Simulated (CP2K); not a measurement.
# CH4O2SW (SMILES [CH3][W](=[O])([OH])=[S]): GFN2-xTB

Aim: the energy change on altering one bond length of CH4O2SW at GFN2-xTB, from 2 runs. 

The calculation is run with CP2K 2026.2.

5 further runs of the same task are left out: 1 that didn't finish, 4 set aside as unsound or not needed.

**1. The structure to begin with**

CH4O2SW: 9 atoms, total charge 0, spin state singlet. As SMILES, `[CH3][W](=[O])([OH])=[S]`. Geometry: a GFN2-xTB relaxation, a rough one for these elements and not checked as a minimum. This is one conformer, not always the lowest.

Bond lengths: C1–W2 2.197 Å, W2–O3 1.680 Å, W2–O4 1.826 Å, W2–S5 2.189 Å, C1–H6 1.106 Å, C1–H7 1.105 Å, C1–H8 1.104 Å, O4–H9 0.968 Å. Some angles: C1–W2–O3 101.1°, C1–W2–O4 105.3°, C1–W2–S5 100.7°, O3–W2–O4 123.7°, O3–W2–S5 108.9°, O4–W2–S5 113.6°, W2–C1–H6 112.6°, W2–C1–H7 112.3°, W2–C1–H8 113.0°, W2–O4–H9 172.1°.

**2. Energy and forces at GFN2-xTB**

molecule.xyz reads:

```xyz
9

C     -0.376000    -0.608280    -1.125030
W      0.651540     0.301760     0.590340
O      1.934970    -0.761330     0.799940
O     -0.650100     0.578240     1.841420
S      1.399400     2.147130    -0.318250
H     -1.274760    -0.041230    -1.430800
H      0.269900    -0.660240    -2.020580
H     -0.706320    -1.643880    -0.930860
H     -1.248640     0.687830     2.593820
```

job.py reads:

```python
import numpy as np
from ase.io import read
from ase.calculators.cp2k import CP2K

atoms = read("molecule.xyz")
atoms.set_cell([15.2, 15.8, 16.6])
atoms.center()
template = """
&FORCE_EVAL
   METHOD QS
   &DFT
      CHARGE 0
      MULTIPLICITY 1
      &QS
         METHOD XTB
         EPS_DEFAULT 1.0E-10
         &XTB
            GFN_TYPE TBLITE
            &TBLITE
               METHOD GFN2
            &END TBLITE
            CHECK_ATOMIC_CHARGES F
         &END XTB
      &END QS
      &POISSON
         PERIODIC NONE
         POISSON_SOLVER ANALYTIC
      &END POISSON
      &SCF
         SCF_GUESS ATOMIC
         EPS_SCF 1.0E-06
         MAX_SCF 150
         ADDED_MOS 2
         &DIAGONALIZATION
            ALGORITHM STANDARD
         &END DIAGONALIZATION
         &MIXING
            METHOD DIRECT_P_MIXING
            ALPHA 0.4
         &END MIXING
         &SMEAR ON
            METHOD FERMI_DIRAC
            ELECTRONIC_TEMPERATURE [K] 300
         &END SMEAR
      &END SCF
      ! extra output
      &PRINT
         &MOMENTS
            PERIODIC F
            REFERENCE COM
            MAX_MOMENT 1
         &END MOMENTS
         &MO ON
            ENERGIES T
            OCCUPATION_NUMBERS T
            NDIGITS 6
            &EACH
               QS_SCF 0
            &END EACH
            ADD_LAST NUMERIC
         &END MO
         &HIRSHFELD OFF
         &END HIRSHFELD
      &END PRINT
   &END DFT
   ! structure
   &SUBSYS
   &END SUBSYS
&END FORCE_EVAL
"""
calculator = CP2K(command="cp2k.psmp -s", label="mol", inp=template, basis_set=None, basis_set_file=None, potential_file=None, pseudo_potential=None, xc=None, cutoff=None, max_scf=None, charge=None, uks=False,
            force_eval_method=None, print_level="LOW", poisson_solver=None, stress_tensor=False)
atoms.calc = calculator
e = atoms.get_potential_energy()
f = atoms.get_forces()
print(f"energy = {e:.6f} eV")
print("forces (eV/angstrom):")
for s, v in zip(atoms.get_chemical_symbols(), f):
    print(f"{s:2s} {v[0]:10.5f} {v[1]:10.5f} {v[2]:10.5f}")
```

Launch:

```console
$ OMP_NUM_THREADS=1 python job.py
```

The program printed:

```text
energy = -489.982553 eV
forces (eV/angstrom):
C    -0.01315   -0.11658   -0.46660
W    -0.57522    0.07304    0.63353
O     0.32893   -0.03587   -0.39473
O    -0.09667    0.19809   -0.22307
S    -0.08896   -0.37782    0.01840
H     0.15220    0.07949    0.19436
H     0.01079    0.03961    0.15602
H     0.14056    0.16768    0.18119
H     0.14152   -0.02765   -0.09911
```

mol.out:

```text
CP2K| version string:                                       CP2K version 2026.2
 CP2K| Input file name                                                   mol.inp

[... 16 lines left out ...]
 *** WARNING in qs_kind_types.F:2330 :: Information provided in the input ***
[... 11 lines left out ...]
 *** WARNING in qs_kind_types.F:2330 :: Information provided in the input ***
[... 94 lines left out ...]
  Repulsive potential energy:                                   0.11217601346916
[... 4 lines left out ...]
  Electronic entropic energy:                                  -0.00000000000003
[... 5 lines left out ...]
 TB_DIPOLE| Dipole type                                             non-periodic
[... 3 lines left out ...]
 TB_DIPOLE| Derivative [a.u.]       0.00000000       0.00000000       0.00000000
[... 38 lines left out ...]
 -------------------------------------------------------------------------------
```

Wall time 1.4 s (1 thread of Arm Neoverse N1, shared host); peak memory 0.14 GiB.

**3. The distorted shape at the same level**

molecule.xyz reads:

```xyz
9

C     -0.435850    -0.597322    -1.049795
W      0.591690     0.312718     0.665575
O      1.875120    -0.750372     0.875175
O     -0.709950     0.589198     1.916655
S      1.339550     2.158088    -0.243015
H     -1.334610    -0.030272    -1.355565
H      0.210050    -0.649282    -1.945345
H     -0.766170    -1.632922    -0.855625
H     -1.248640     0.687830     2.593820
```

calc.py reads:

```python
import numpy as np
from ase.io import read
from ase.calculators.cp2k import CP2K

atoms = read("molecule.xyz")
atoms.set_cell([15.2, 15.8, 16.5])
atoms.center()
cp2k_input = """
&FORCE_EVAL
  METHOD Quickstep
  &DFT
    ! Quickstep
    &QS
      METHOD XTB
      EPS_DEFAULT 1.0E-10
      &XTB
        GFN_TYPE TBLITE
        &TBLITE
          METHOD GFN2
        &END TBLITE
        CHECK_ATOMIC_CHARGES F
      &END XTB
    &END QS
    &POISSON
      PERIODIC NONE
      POISSON_SOLVER ANALYTIC
    &END POISSON
    &SCF
      SCF_GUESS ATOMIC
      EPS_SCF 1.0E-06
      MAX_SCF 150
      ADDED_MOS 2
      &DIAGONALIZATION
        ALGORITHM STANDARD
      &END DIAGONALIZATION
      &MIXING
        METHOD DIRECT_P_MIXING
        ALPHA 0.4
      &END MIXING
      &SMEAR ON
        METHOD FERMI_DIRAC
        ELECTRONIC_TEMPERATURE [K] 300
      &END SMEAR
    &END SCF
    &PRINT
      &MOMENTS
        PERIODIC F
        REFERENCE COM
        MAX_MOMENT 1
      &END MOMENTS
      &MO ON
        ENERGIES T
        OCCUPATION_NUMBERS T
        NDIGITS 6
        &EACH
          QS_SCF 0
        &END EACH
        ADD_LAST NUMERIC
      &END MO
      &HIRSHFELD OFF
      &END HIRSHFELD
    &END PRINT
  &END DFT
  &SUBSYS
  &END SUBSYS
&END FORCE_EVAL
"""
calculator = CP2K(command="cp2k.psmp -s", label="molecule", inp=cp2k_input, basis_set=None, basis_set_file=None, potential_file=None, pseudo_potential=None, xc=None, cutoff=None, max_scf=None, charge=None, uks=False,
            force_eval_method=None, print_level="LOW", poisson_solver=None, stress_tensor=False)
atoms.calc = calculator
print("E / eV:", round(atoms.get_potential_energy(), 6))
forces = atoms.get_forces()
print(np.array2string(forces, precision=5, suppress_small=True))
print("largest force / (eV/A): %.4f" % np.linalg.norm(forces, axis=1).max())
```

Launch:

```console
$ OMP_NUM_THREADS=1 python calc.py
```

The program printed:

```text
E / eV: -489.741113
[[-0.00338 -0.11656 -0.46442]
 [-0.47371  0.05748  0.50144]
 [ 0.33066 -0.02821 -0.41006]
 [ 3.62249 -0.47743 -4.90218]
 [-0.08125 -0.39937  0.01482]
 [ 0.16041  0.07881  0.19955]
 [ 0.01123  0.03786  0.15045]
 [ 0.14435  0.17409  0.18286]
 [-3.7108   0.67333  4.72755]]
largest force / (eV/A): 6.1141
```

molecule.out:

```text
CP2K| version string:                                       CP2K version 2026.2
 CP2K| Input file name                                              molecule.inp

[... 16 lines left out ...]
 *** WARNING in qs_kind_types.F:2330 :: Information provided in the input ***
[... 11 lines left out ...]
 *** WARNING in qs_kind_types.F:2330 :: Information provided in the input ***
[... 94 lines left out ...]
  Repulsive potential energy:                                   0.13477735378131
[... 4 lines left out ...]
  Electronic entropic energy:                                  -0.00000000000003
[... 5 lines left out ...]
 TB_DIPOLE| Dipole type                                             non-periodic
[... 3 lines left out ...]
 TB_DIPOLE| Derivative [a.u.]       0.00000000       0.00000000       0.00000000
[... 38 lines left out ...]
 -------------------------------------------------------------------------------
```

Run time: 1.4 s. Hardware: 1 thread of Arm Neoverse N1, shared host; peak memory 0.14 GiB.

**4. What came out**

Level: GFN2-xTB.

| quantity | value |
| --- | --- |
| first shape: total energy | -18.00653 Eh |
| first shape: dipole moment (from atomic charges alone) | 4.27 D |
| first shape: HOMO energy | -10.82 eV |
| first shape: LUMO energy | -9.32 eV |
| first shape: HOMO–LUMO gap | 1.50 eV |
| distorted shape: total energy | -17.99766 Eh |
| distorted shape: dipole moment (from atomic charges alone) | 4.18 D |
| distorted shape: HOMO energy | -10.84 eV |
| distorted shape: LUMO energy | -9.35 eV |
| distorted shape: HOMO–LUMO gap | 1.49 eV |
| energy change with the O4–H9 bond shortened from 0.968 to 0.871 Å | 0.241 eV |

In words: With the O4–H9 bond shortened from 0.968 to 0.871 Å the energy rises by 0.24 eV (23.3 kJ/mol). The first shape isn't relaxed at this level, so the change isn't measured from a minimum. The dipole (first shape) comes from point charges on the atoms alone, without atomic dipoles, so it is partial. The dipole (distorted shape) comes from point charges on the atoms alone, without atomic dipoles, so it is partial.
